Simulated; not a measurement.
C₂H₅GaOS, SMILES SC1[CH2][GaH][O]1, energies of removing a hydrogen

Computed with the DFT code, driven from Python.

Input file `c2h5gaos.xyz`:
```text
10

S    -1.66080   -0.40380    1.32090
C    -0.36370    0.27160    0.26580
C     0.39140   -0.87930   -0.34780
Ga    1.40440    1.09330   -1.03680
O    -0.88950    1.05100   -0.77510
H    -2.10430    0.94910    1.70430
H     0.34760    0.89840    0.88900
H     0.93440   -1.47120    0.46080
H    -0.23170   -1.50720   -0.91220
H     2.25520   -0.05300   -1.56600
```

Notebook, run cell by cell (the value of a cell's last expression is shown):

**Cell 1**
```python
import dft as az
```

**Cell 2**
```python
BASIS_SET = "def2-SVPD"
FUNCTIONAL = "b3lyp"
VDW = "d3bj"
```

**Cell 3**
```python
def energy(molecule, charge=0, unpaired=0):
    calc = molecule.calculation().basis(gaussian=BASIS_SET).functional(FUNCTIONAL, dispersion=VDW)
    if charge:
        calc = calc.charge(charge)
    if unpaired:
        calc = calc.spin("collinear", total=unpaired)
    report = calc.run(threads=1, backend="cpu").report
    if report["published_state_doubts"]:
        print("  doubts:", report["published_state_doubts"])
    return report["free_energy_ev"]
```

**Cell 4**
```python
def without(molecule, index):
    rest = az.Crystal.molecule()
    for i, site in enumerate(molecule.cartesian_sites):
        if i != index:
            rest = rest.atom(site.symbol, site.position_ang)
    return rest

c2h5gaos = az.Crystal.molecule_from_extxyz("c2h5gaos.xyz")
```

**Cell 5**
```python
whole = energy(c2h5gaos, 0)
hydrogen = energy(az.Crystal.molecule().atom("H", (0, 0, 0)), 0, 1)
print(f"E(molecule) = {whole:.5f} eV, E(H) = {hydrogen:.5f} eV")
for index in [5, 6, 8]:
    radical = energy(without(c2h5gaos, index), 0, 1)
    print(f"H{index}: homolysis {23.060548 * (radical + hydrogen - whole):.1f} kcal/mol")
```
Output:
```text
E(molecule) = -67400.52220 eV, E(H) = -13.63995 eV
H5: homolysis 75.0 kcal/mol
H6: homolysis 67.9 kcal/mol
H8: homolysis 111.6 kcal/mol
```

Reading the output:
- Total energies depend on the basis set; only differences at equal settings carry meaning.
- The geometry is a force-field or estimated start, not a minimum of this method, and the basis set is short of its limit. All parts are taken at fixed geometry, without zero-point energy.
- The expectation value of S² is noticeably off S(S+1) in at least one run, so that state is spin-contaminated.
- b3lyp holds the VWN-RPA fit, as in Gaussian; the form of ORCA and Turbomole is b3lyp5.
- Hardware and time: 3.3 min on 1 thread of Arm Neoverse V2, on a shared host, peak memory 0.75 GiB.
